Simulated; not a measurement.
## C3H8N (charge +1), SMILES C=[N+](C)C: energies of removing a hydrogen, step by step

Program: the DFT code, driven from Python.

Contents of `c3h8n.xyz`:
```text
12

C    -0.59930    0.98420    0.93750
N    -0.08000    0.13140    0.12520
C     1.31940   -0.34290    0.28510
C    -0.85170   -0.42510   -1.01660
H    -1.63790    1.32050    0.79860
H    -0.00780    1.38220    1.77590
H     1.29710   -1.42690    0.42360
H     1.77890    0.13550    1.15440
H     1.87240   -0.08170   -0.62080
H    -1.86010   -0.00210   -1.02740
H    -0.32780   -0.16500   -1.93990
H    -0.90310   -1.51010   -0.89550
```

Notebook, run cell by cell (the value of a cell's last expression is shown):

```python
import dft
```

```python
def energy(molecule, charge=0, unpaired=0):
    calc = molecule.calculation().basis(gaussian="def2-TZVPP").functional("hf")
    if charge:
        calc = calc.charge(charge)
    if unpaired:
        calc = calc.spin("collinear", total=unpaired)
    report = calc.run(threads=1).report
    if report["published_state_doubts"]:
        print("  doubts:", report["published_state_doubts"])
    return report["free_energy_ev"]
```

```python
def without(molecule, index):
    rest = dft.Crystal.molecule()
    for i, site in enumerate(molecule.cartesian_sites):
        if i != index:
            rest = rest.atom(site.symbol, site.position_ang)
    return rest
```

```python
geometry = dft.Crystal.molecule_from_extxyz("c3h8n.xyz")

whole = energy(geometry, 1)
hydrogen = energy(dft.Crystal.molecule().atom("H", (0, 0, 0)), 0, 1)
print(f"E(molecule) = {whole:.5f} eV, E(H) = {hydrogen:.5f} eV")
for index in [5, 11]:
    radical = energy(without(geometry, index), 1, 1)
    print(f"H{index}: homolysis {(radical + hydrogen - whole):.3f} eV")
```

    E(molecule) = -4694.87036 eV, E(H) = -13.60052 eV
    H5: homolysis 4.244 eV
    H11: homolysis 3.960 eV

Total energies depend on the basis set; only differences at equal settings carry meaning. The geometry is a force-field or estimated start, not a minimum of this method, and the basis set is short of its limit. All parts are taken at fixed geometry, without zero-point energy. The expectation value of S² is noticeably off S(S+1) in at least one run, so that state is spin-contaminated. Hartree-Fock leaves correlation out, so bond, atomisation and ionisation energies come out well too low. Hardware and time: 15 s on 1 thread of INTEL(R) XEON(R) PLATINUM 8581C CPU @ 2.30GHz (Emerald Rapids) (shared host), peak memory 0.71 GiB.
